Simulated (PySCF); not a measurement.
# CH₆N₂Si₂: core binding energies at several levels of theory

Aim: compute the core binding energies of CH₆N₂Si₂ (`N#C[SiH2]N[SiH3]`) at several levels, and see how far they spread and what each costs.

Programs: PySCF 2.14.0, with density-fitted response routines of our own. Each step states its level of theory. These are calculated values for one molecule in the gas phase, unless marked as measured. Atoms are numbered from 0 throughout.

### 1 Starting geometry

11 atoms, charge 0, multiplicity 1; geometry from: GFN2-xTB. The atoms were then displaced at random by about 0.01 Å, so the start is not that level's minimum.

Bonds of the start (Å): N0–C1 1.17, C1–Si2 1.88, Si2–N3 1.69, N3–Si4 1.77, Si2–H5 1.48, Si2–H6 1.47, N3–H7 1.00, Si4–H8 1.43, Si4–H9 1.47, Si4–H10 1.48.

### 2 Optimising the geometry at PBE0-D3(BJ)/def2-SVP

What the job is given:

```
{"job": {"xc": "PBE0", "basis": "def2-SVP", "d3": "d3bj", "grid": 1, "shake": 0.01, "kind": "geom"}, "charge": 0, "multiplicity": 1}
N      3.628330    -0.495230    -0.548160
C      2.600800    -0.257500    -0.042810
Si     0.953150     0.113560     0.781190
N     -0.157850    -0.130650    -0.463010
Si    -1.920540     0.046130    -0.405290
H      1.029320     1.506230     1.263470
H      0.788530    -0.848920     1.873950
H      0.199810    -0.237560    -1.393560
H     -2.463000    -0.835860    -1.396010
H     -2.302540     1.440390    -0.654950
H     -2.317900    -0.326410     0.969530
```

Command:

```console
OMP_NUM_THREADS=1 python probes_run.py task.json out
```

This one command runs all jobs of the session in turn.

Standard output:

```text
step   0  E = -729.51066335  max force = 0.034173
step   1  E = -729.51495069  max force = 0.005865
step   2  E = -729.51525286  max force = 0.001780
step   3  E = -729.51543433  max force = 0.001936
step   4  E = -729.51553070  max force = 0.002494
step   5  E = -729.51570230  max force = 0.002068
step   6  E = -729.51585145  max force = 0.001814
step   7  E = -729.51611149  max force = 0.003199
step   8  E = -729.51642458  max force = 0.004553
step   9  E = -729.51723802  max force = 0.005888
step  10  E = -729.51769782  max force = 0.005561
step  11  E = -729.51802587  max force = 0.003123
step  12  E = -729.51815163  max force = 0.001966
step  13  E = -729.51820064  max force = 0.001233
step  14  E = -729.51822865  max force = 0.000972
step  15  E = -729.51825114  max force = 0.000942
step  16  E = -729.51826192  max force = 0.000846
step  17  E = -729.51827118  max force = 0.000490
step  18  E = -729.51827491  max force = 0.000454
step  19  E = -729.51827815  max force = 0.000912
step  20  E = -729.51827820  max force = 0.000953
step  21  E = -729.51828030  max force = 0.000466
step  22  E = -729.51828040  max force = 0.000147
optimisation converged
```

Run time: 67 s. Hardware: 1 thread of Intel Xeon 6975P-C, shared host; peak memory 0.46 GiB.

The steps of the relaxation:

```tsv
step	energy from step 0 (eV)	largest force component (eV/Å)
0	0.0000	1.7572
1	-0.1167	0.3016
2	-0.1249	0.0915
3	-0.1298	0.0996
4	-0.1324	0.1282
5	-0.1371	0.1063
6	-0.1412	0.0933
7	-0.1483	0.1645
8	-0.1568	0.2341
9	-0.1789	0.3028
10	-0.1914	0.2860
11	-0.2003	0.1606
12	-0.2038	0.1011
13	-0.2051	0.0634
14	-0.2059	0.0500
15	-0.2065	0.0484
16	-0.2068	0.0435
17	-0.2070	0.0252
18	-0.2071	0.0233
19	-0.2072	0.0469
20	-0.2072	0.0490
21	-0.2073	0.0240
22	-0.2073	0.0076
```

Distances of close pairs at the start and the end, largest changes first:

```tsv
bond	before (Å)	after (Å)	change (Å)
Si4–H8	1.433	1.494	+0.061
Si2–N3	1.686	1.723	+0.037
Si4–H9	1.467	1.494	+0.027
N3–Si4	1.772	1.751	-0.022
Si2–H6	1.465	1.485	+0.020
N3–H7	1.003	1.018	+0.015
Si4–H10	1.479	1.491	+0.012
Si2–H5	1.476	1.487	+0.011
```

The next job starts from the end point, and lists it.

```tsv
at the end point	value
point group (found at 0.08 Å tolerance)	C1
rotational constants (GHz, main isotopes)	6.349, 1.480, 1.288
dipole moment (D)	3.67
```

### 3 Core holes by ΔSCF: SCAN, X2C

What the job is given:

```
{"job": {"kind": "xps"}, "charge": 0, "multiplicity": 1}
N      3.091082    -1.482728    -0.103997
C      2.288060    -0.729468     0.261194
Si     0.972367     0.486601     0.801950
N     -0.255152     0.664669    -0.394408
Si    -1.712793    -0.284192    -0.595667
H      1.690555     1.769016     1.028107
H      0.389755    -0.068826     2.050153
H     -0.027530     1.296458    -1.159023
H     -1.629327    -1.212957    -1.763496
H     -2.891700     0.610335    -0.798727
H     -1.876821    -1.074421     0.658136
```

With the program's defaults for keys left out, this is: delta-SCF UKS SCAN, pcX-2 on the ionised atom, pcseg-1 elsewhere, spin-free X2C.

Standard output:

```text
ground state, core basis on atom 0 (N), 139 functions
  cycle   1  E = -731.23578999  |g| = 5.52e-01
  cycle   2  E = -731.01937792  |g| = 1.10e+00
  cycle   3  E = -731.28211793  |g| = 3.22e-01
  cycle   4  E = -731.30395194  |g| = 8.46e-02
  cycle   5  E = -731.30559501  |g| = 2.32e-02
  cycle   6  E = -731.30573930  |g| = 3.66e-03
  cycle   7  E = -731.30574247  |g| = 1.20e-03
  cycle   8  E = -731.30574072  |g| = 2.31e-04
  E(ground) = -731.37439972 Eh
hole in N 1s of atom 0
  cycle   1  E = -715.70970052  |g| = 1.84e+00
  cycle   2  E = -710.87404507  |g| = 2.73e+00
  cycle   3  E = -714.63391000  |g| = 1.33e+00
  cycle   4  E = -716.37864870  |g| = 2.82e-01
  cycle   5  E = -716.37876255  |g| = 2.76e-01
  cycle   6  E = -716.41487475  |g| = 4.69e-02
  cycle   7  E = -716.41563880  |g| = 3.51e-02
  cycle   8  E = -716.41614280  |g| = 1.11e-02
  cycle   9  E = -716.41624399  |g| = 4.52e-03
  cycle  10  E = -716.41627425  |g| = 1.71e-03
  cycle  11  E = -716.41627946  |g| = 6.29e-04
  cycle  12  E = -716.41628002  |g| = 2.36e-04
  E(ion) = -716.48448111 Eh   <S^2> = 0.8244   hole on atom = 1.000   binding energy = 405.175 eV
ground state, core basis on atom 1 (C), 139 functions
  cycle   1  E = -731.29576506  |g| = 5.84e-02
  cycle   2  E = -731.29526438  |g| = 5.08e-02
  cycle   3  E = -731.29479299  |g| = 6.75e-02
  cycle   4  E = -731.29584177  |g| = 4.42e-03
  cycle   5  E = -731.29584827  |g| = 4.99e-04
  E(ground) = -731.36778376 Eh
hole in C 1s of atom 1
  cycle   1  E = -720.02968018  |g| = 1.50e+00
  cycle   2  E = -714.18923065  |g| = 2.64e+00
  cycle   3  E = -716.09301387  |g| = 1.74e+00
  cycle   4  E = -720.16080734  |g| = 9.78e-01
  cycle   5  E = -719.66052902  |g| = 9.71e-01
  cycle   6  E = -720.55685721  |g| = 2.04e-01
  cycle   7  E = -720.56336654  |g| = 1.78e-01
  cycle   8  E = -720.57861930  |g| = 2.43e-02
  cycle   9  E = -720.57907241  |g| = 1.02e-02
  cycle  10  E = -720.57920973  |g| = 5.14e-03
  cycle  11  E = -720.57929082  |g| = 3.07e-03
  cycle  12  E = -720.57933099  |g| = 1.13e-03
  cycle  13  E = -720.57933504  |g| = 4.01e-04
  E(ion) = -720.64930850 Eh   <S^2> = 0.8238   hole on atom = 1.000   binding energy = 291.665 eV
ground state, core basis on atom 2 (Si), 150 functions
  cycle   1  E = -731.39053135  |g| = 2.90e-01
  cycle   2  E = -731.38876811  |g| = 1.02e-01
  cycle   3  E = -731.37653706  |g| = 2.47e-01
  cycle   4  E = -731.39090455  |g| = 2.21e-02
  cycle   5  E = -731.39098450  |g| = 3.23e-03
  cycle   6  E = -731.39098687  |g| = 1.09e-03
  cycle   7  E = -731.39098859  |g| = 1.89e-04
  E(ground) = -731.41991674 Eh
hole in Si 1s of atom 2
  cycle   1  E = -662.41527534  |g| = 4.35e+00
  cycle   2  E = -662.02088972  |g| = 2.37e+00
  cycle   3  E = -662.07330677  |g| = 1.60e+00
  cycle   4  E = -663.15425341  |g| = 8.07e-01
  cycle   5  E = -663.43083520  |g| = 2.72e-01
  cycle   6  E = -663.46377156  |g| = 9.06e-02
  cycle   7  E = -663.46687261  |g| = 4.17e-02
  cycle   8  E = -663.46773463  |g| = 6.39e-03
  cycle   9  E = -663.46775508  |g| = 2.29e-03
  cycle  10  E = -663.46775955  |g| = 5.37e-04
  cycle  11  E = -663.46776113  |g| = 1.65e-04
  E(ion) = -663.50452823 Eh   <S^2> = 0.7522   hole on atom = 1.000   binding energy = 1848.072 eV
hole in Si 2p of atom 2
  cycle   1  E = -727.07810559  |g| = 1.24e+00
  cycle   2  E = -726.62792813  |g| = 1.36e+00
  cycle   3  E = -726.98823563  |g| = 9.17e-01
  cycle   4  E = -727.37413492  |g| = 2.35e-01
  cycle   5  E = -727.39555233  |g| = 8.73e-02
  cycle   6  E = -727.39886375  |g| = 3.70e-02
  cycle   7  E = -727.39949765  |g| = 1.13e-02
  cycle   8  E = -727.39955660  |g| = 2.76e-03
  cycle   9  E = -727.39956150  |g| = 5.88e-04
  cycle  10  E = -727.39956423  |g| = 1.62e-04
  E(ion) = -727.43923359 Eh   <S^2> = 0.7522   hole on atom = 1.003   binding energy = 108.320 eV
  2p3/2 = 108.128 eV   2p1/2 = 108.752 eV
ground state, core basis on atom 3 (N), 139 functions
  cycle   1  E = -731.30793449  |g| = 7.46e-02
  cycle   2  E = -731.30797941  |g| = 1.68e-02
  cycle   3  E = -731.30797804  |g| = 1.82e-02
  cycle   4  E = -731.30804502  |g| = 5.14e-03
  cycle   5  E = -731.30804971  |g| = 6.14e-04
  cycle   6  E = -731.30804996  |g| = 5.70e-04
  cycle   7  E = -731.30805099  |g| = 4.76e-05
  E(ground) = -731.37584856 Eh
hole in N 1s of atom 3
  cycle   1  E = -715.71105915  |g| = 1.87e+00
  cycle   2  E = -714.95582570  |g| = 2.12e+00
  cycle   3  E = -716.31250030  |g| = 5.24e-01
  cycle   4  E = -716.18305401  |g| = 6.91e-01
  cycle   5  E = -716.42445043  |g| = 9.59e-02
  cycle   6  E = -716.42864814  |g| = 2.03e-02
  cycle   7  E = -716.42889471  |g| = 5.24e-03
  cycle   8  E = -716.42891122  |g| = 1.70e-03
  cycle   9  E = -716.42891332  |g| = 5.10e-04
  cycle  10  E = -716.42891235  |g| = 1.78e-04
  E(ion) = -716.49559123 Eh   <S^2> = 0.7657   hole on atom = 1.000   binding energy = 404.912 eV
ground state, core basis on atom 4 (Si), 150 functions
  cycle   1  E = -731.38920772  |g| = 2.88e-01
  cycle   2  E = -731.38927194  |g| = 4.35e-02
  cycle   3  E = -731.38919224  |g| = 3.86e-02
  cycle   4  E = -731.38938135  |g| = 1.71e-02
  cycle   5  E = -731.38943946  |g| = 5.81e-03
  cycle   6  E = -731.38944803  |g| = 8.96e-04
  cycle   7  E = -731.38944757  |g| = 6.09e-05
  E(ground) = -731.41757830 Eh
hole in Si 1s of atom 4
  cycle   1  E = -662.43768875  |g| = 4.35e+00
  cycle   2  E = -661.00160866  |g| = 2.46e+00
  cycle   3  E = -654.39038518  |g| = 2.81e+00
  cycle   4  E = -663.33603365  |g| = 5.21e-01
  cycle   5  E = -663.31845570  |g| = 6.01e-01
  cycle   6  E = -663.45397170  |g| = 2.72e-01
  cycle   7  E = -663.48841194  |g| = 4.51e-02
  cycle   8  E = -663.48916076  |g| = 3.37e-02
  cycle   9  E = -663.48969520  |g| = 7.13e-03
  cycle  10  E = -663.48972284  |g| = 1.76e-03
  cycle  11  E = -663.48972707  |g| = 2.82e-04
  E(ion) = -663.52600780 Eh   <S^2> = 0.7522   hole on atom = 1.000   binding energy = 1847.424 eV
hole in Si 2p of atom 4
  cycle   1  E = -727.09744087  |g| = 1.23e+00
  cycle   2  E = -726.68368166  |g| = 1.24e+00
  cycle   3  E = -727.30211002  |g| = 4.45e-01
  cycle   4  E = -727.35285273  |g| = 3.65e-01
  cycle   5  E = -727.40713485  |g| = 1.34e-01
  cycle   6  E = -727.41616927  |g| = 1.47e-02
  cycle   7  E = -727.41627631  |g| = 6.92e-03
  cycle   8  E = -727.41629500  |g| = 3.82e-03
  cycle   9  E = -727.41630220  |g| = 9.80e-04
  cycle  10  E = -727.41630225  |g| = 3.52e-04
  E(ion) = -727.45581500 Eh   <S^2> = 0.7517   hole on atom = 1.003   binding energy = 107.805 eV
  2p3/2 = 107.573 eV   2p1/2 = 108.197 eV
```

It took 24 s on 1 thread of Intel Xeon 6975P-C, shared host; peak memory 0.54 GiB.

The holes in one table. −ε is the ground-state orbital energy:

```tsv
hole	stands for	environment	ΔSCF (eV; 2p as the shell's mean)	−ε (eV)	⟨S²⟩
N1s on N0	N0	nitrile nitrogen	405.18	386.2	0.824
C1s on C1	C1	nitrile carbon	291.66	274.2	0.824
Si1s on Si2	Si2	silicon bonded to C, N, 2 H	1848.07	1794.7	0.752
Si2p on Si2	Si2	silicon bonded to C, N, 2 H	108.34	97.5	0.752
N1s on N3	N3	nitrogen bonded to 2 Si, H	404.91	386.3	0.766
Si1s on Si4	Si4	silicon bonded to N, 3 H	1847.42	1794.1	0.752
Si2p on Si4	Si4	silicon bonded to N, 3 H	107.78	96.8	0.752
```

With the spin-orbit splitting: Si2 2p3/2 108.13, 2p1/2 108.75 eV; Si4 2p3/2 107.57, 2p1/2 108.20 eV. The table gives each 2p level as the mean over the whole 2p shell (two parts 2p3/2, one part 2p1/2), which differs a little from the single hole in the log.

### 4 Core holes by ΔSCF: B3LYP, X2C

Settings changed since step 3:

```diff
@@ -1,2 +1,2 @@
-{"job": {"kind": "xps"}, "charge": 0, "multiplicity": 1}
+{"job": {"kind": "xps", "xc": "B3LYP"}, "charge": 0, "multiplicity": 1}
 N      3.091082    -1.482728    -0.103997
```

Method: delta-SCF UKS B3LYP, pcX-2 on the ionised atom, pcseg-1 elsewhere, spin-free X2C.

Standard output:

```text
ground state, core basis on atom 0 (N), 139 functions
  cycle   1  E = -731.37025917  |g| = 5.35e-01
  cycle   2  E = -731.17475938  |g| = 1.07e+00
  cycle   3  E = -731.42746114  |g| = 2.03e-01
  cycle   4  E = -731.43530476  |g| = 6.93e-02
  cycle   5  E = -731.43633232  |g| = 1.58e-02
  cycle   6  E = -731.43640087  |g| = 2.17e-03
  cycle   7  E = -731.43640103  |g| = 3.30e-04
  E(ground) = -731.43614668 Eh
hole in N 1s of atom 0
  cycle   1  E = -715.84867068  |g| = 1.85e+00
  cycle   2  E = -711.25973767  |g| = 2.79e+00
  cycle   3  E = -716.00981775  |g| = 8.97e-01
  cycle   4  E = -716.33186953  |g| = 7.22e-01
  cycle   5  E = -716.52703219  |g| = 2.08e-01
  cycle   6  E = -716.54106596  |g| = 5.98e-02
  cycle   7  E = -716.54273788  |g| = 2.76e-02
  cycle   8  E = -716.54312741  |g| = 5.67e-03
  cycle   9  E = -716.54315599  |g| = 2.49e-03
  cycle  10  E = -716.54316791  |g| = 1.11e-03
  cycle  11  E = -716.54317140  |g| = 4.08e-04
  E(ion) = -716.54288114 Eh   <S^2> = 0.7794   hole on atom = 1.000   binding energy = 405.266 eV
ground state, core basis on atom 1 (C), 139 functions
  cycle   1  E = -731.42841945  |g| = 5.43e-02
  cycle   2  E = -731.42671121  |g| = 9.58e-02
  cycle   3  E = -731.42857727  |g| = 2.40e-02
  cycle   4  E = -731.42870414  |g| = 2.62e-03
  cycle   5  E = -731.42870489  |g| = 5.25e-04
  cycle   6  E = -731.42870450  |g| = 9.39e-05
  E(ground) = -731.42835481 Eh
hole in C 1s of atom 1
  cycle   1  E = -720.16537489  |g| = 1.50e+00
  cycle   2  E = -714.44904670  |g| = 2.65e+00
  cycle   3  E = -716.48701096  |g| = 1.68e+00
  cycle   4  E = -720.30893250  |g| = 9.67e-01
  cycle   5  E = -720.15460334  |g| = 8.11e-01
  cycle   6  E = -720.68869780  |g| = 1.64e-01
  cycle   7  E = -720.69288057  |g| = 1.57e-01
  cycle   8  E = -720.70410972  |g| = 1.78e-02
  cycle   9  E = -720.70437345  |g| = 6.59e-03
  cycle  10  E = -720.70443497  |g| = 3.46e-03
  cycle  11  E = -720.70447425  |g| = 1.80e-03
  cycle  12  E = -720.70448512  |g| = 7.19e-04
  cycle  13  E = -720.70448529  |g| = 5.92e-04
  cycle  14  E = -720.70448612  |g| = 1.07e-04
  E(ion) = -720.70411738 Eh   <S^2> = 0.7830   hole on atom = 1.000   binding energy = 291.821 eV
ground state, core basis on atom 2 (Si), 150 functions
  cycle   1  E = -731.49560773  |g| = 1.67e-01
  cycle   2  E = -731.49575192  |g| = 4.23e-02
  cycle   3  E = -731.49585378  |g| = 2.30e-02
  cycle   4  E = -731.49591300  |g| = 1.17e-02
  cycle   5  E = -731.49594078  |g| = 2.13e-03
  cycle   6  E = -731.49594141  |g| = 5.37e-04
  cycle   7  E = -731.49594112  |g| = 5.94e-05
  E(ground) = -731.49584617 Eh
hole in Si 1s of atom 2
  cycle   1  E = -662.55864526  |g| = 4.39e+00
  cycle   2  E = -662.64596375  |g| = 2.13e+00
  cycle   3  E = -662.88136921  |g| = 1.24e+00
  cycle   4  E = -663.41153311  |g| = 6.93e-01
  cycle   5  E = -663.61465756  |g| = 1.74e-01
  cycle   6  E = -663.62755379  |g| = 6.09e-02
  cycle   7  E = -663.62904571  |g| = 1.82e-02
  cycle   8  E = -663.62920706  |g| = 2.85e-03
  cycle   9  E = -663.62921251  |g| = 5.19e-04
  cycle  10  E = -663.62921274  |g| = 1.33e-04
  E(ion) = -663.62912152 Eh   <S^2> = 0.7517   hole on atom = 1.000   binding energy = 1846.748 eV
hole in Si 2p of atom 2
  cycle   1  E = -727.18960409  |g| = 1.23e+00
  cycle   2  E = -727.00959679  |g| = 1.16e+00
  cycle   3  E = -727.29882814  |g| = 6.88e-01
  cycle   4  E = -727.50165615  |g| = 1.67e-01
  cycle   5  E = -727.51257500  |g| = 5.60e-02
  cycle   6  E = -727.51384874  |g| = 2.40e-02
  cycle   7  E = -727.51411087  |g| = 4.05e-03
  cycle   8  E = -727.51411945  |g| = 7.98e-04
  cycle   9  E = -727.51411991  |g| = 2.37e-04
  E(ion) = -727.51402579 Eh   <S^2> = 0.7518   hole on atom = 1.002   binding energy = 108.351 eV
  2p3/2 = 108.121 eV   2p1/2 = 108.740 eV
ground state, core basis on atom 3 (N), 139 functions
  cycle   1  E = -731.43824725  |g| = 5.55e-02
  cycle   2  E = -731.43812730  |g| = 3.36e-02
  cycle   3  E = -731.43820244  |g| = 2.90e-02
  cycle   4  E = -731.43837221  |g| = 4.72e-03
  cycle   5  E = -731.43837408  |g| = 2.25e-03
  cycle   6  E = -731.43837842  |g| = 1.24e-04
  E(ground) = -731.43808391 Eh
hole in N 1s of atom 3
  cycle   1  E = -715.85439935  |g| = 1.88e+00
  cycle   2  E = -715.28250114  |g| = 2.05e+00
  cycle   3  E = -716.51269537  |g| = 3.63e-01
  cycle   4  E = -716.48752116  |g| = 4.05e-01
  cycle   5  E = -716.56236232  |g| = 5.69e-02
  cycle   6  E = -716.56374047  |g| = 8.80e-03
  cycle   7  E = -716.56378627  |g| = 2.20e-03
  cycle   8  E = -716.56378858  |g| = 5.32e-04
  cycle   9  E = -716.56378894  |g| = 1.96e-04
  E(ion) = -716.56356326 Eh   <S^2> = 0.7586   hole on atom = 1.000   binding energy = 404.756 eV
ground state, core basis on atom 4 (Si), 150 functions
  cycle   1  E = -731.49382195  |g| = 1.68e-01
  cycle   2  E = -731.49376798  |g| = 5.45e-02
  cycle   3  E = -731.49369027  |g| = 4.96e-02
  cycle   4  E = -731.49416627  |g| = 1.19e-02
  cycle   5  E = -731.49419369  |g| = 2.21e-03
  cycle   6  E = -731.49419621  |g| = 6.74e-04
  cycle   7  E = -731.49419445  |g| = 3.96e-05
  E(ground) = -731.49403369 Eh
hole in Si 1s of atom 4
  cycle   1  E = -662.58155510  |g| = 4.39e+00
  cycle   2  E = -662.96615102  |g| = 1.97e+00
  cycle   3  E = -663.50422629  |g| = 5.48e-01
  cycle   4  E = -663.61246350  |g| = 2.90e-01
  cycle   5  E = -663.64019741  |g| = 1.57e-01
  cycle   6  E = -663.65056816  |g| = 4.57e-02
  cycle   7  E = -663.65148219  |g| = 8.41e-03
  cycle   8  E = -663.65151428  |g| = 1.02e-03
  cycle   9  E = -663.65151400  |g| = 1.71e-04
  E(ion) = -663.65135102 Eh   <S^2> = 0.7517   hole on atom = 1.000   binding energy = 1846.093 eV
hole in Si 2p of atom 4
  cycle   1  E = -727.21135982  |g| = 1.22e+00
  cycle   2  E = -727.25898324  |g| = 9.36e-01
  cycle   3  E = -727.51814773  |g| = 1.73e-01
  cycle   4  E = -727.52598626  |g| = 1.29e-01
  cycle   5  E = -727.53195079  |g| = 5.50e-02
  cycle   6  E = -727.53315652  |g| = 2.15e-02
  cycle   7  E = -727.53336966  |g| = 1.31e-03
  cycle   8  E = -727.53336893  |g| = 3.64e-04
  E(ion) = -727.53319252 Eh   <S^2> = 0.7519   hole on atom = 1.002   binding energy = 107.780 eV
  2p3/2 = 107.550 eV   2p1/2 = 108.169 eV
```

Wall time 33 s (1 thread of Intel Xeon 6975P-C, shared host); peak memory 0.56 GiB.

Binding energies by hole, beside the orbital energy of the ground state; the difference holds orbital relaxation and, for a density functional, its self-interaction error:

```tsv
hole	stands for	environment	ΔSCF (eV; 2p as the shell's mean)	−ε (eV)	⟨S²⟩
N1s on N0	N0	nitrile nitrogen	405.27	390.0	0.779
C1s on C1	C1	nitrile carbon	291.82	277.6	0.783
Si1s on Si2	Si2	silicon bonded to C, N, 2 H	1846.75	1804.2	0.752
Si2p on Si2	Si2	silicon bonded to C, N, 2 H	108.33	100.1	0.752
N1s on N3	N3	nitrogen bonded to 2 Si, H	404.76	389.9	0.759
Si1s on Si4	Si4	silicon bonded to N, 3 H	1846.09	1803.6	0.752
Si2p on Si4	Si4	silicon bonded to N, 3 H	107.76	99.4	0.752
```

With the spin-orbit splitting: Si2 2p3/2 108.12, 2p1/2 108.74 eV; Si4 2p3/2 107.55, 2p1/2 108.17 eV. The table gives each 2p level as the mean over the whole 2p shell (two parts 2p3/2, one part 2p1/2), which differs a little from the single hole in the log.

[end of part 1 of 4]
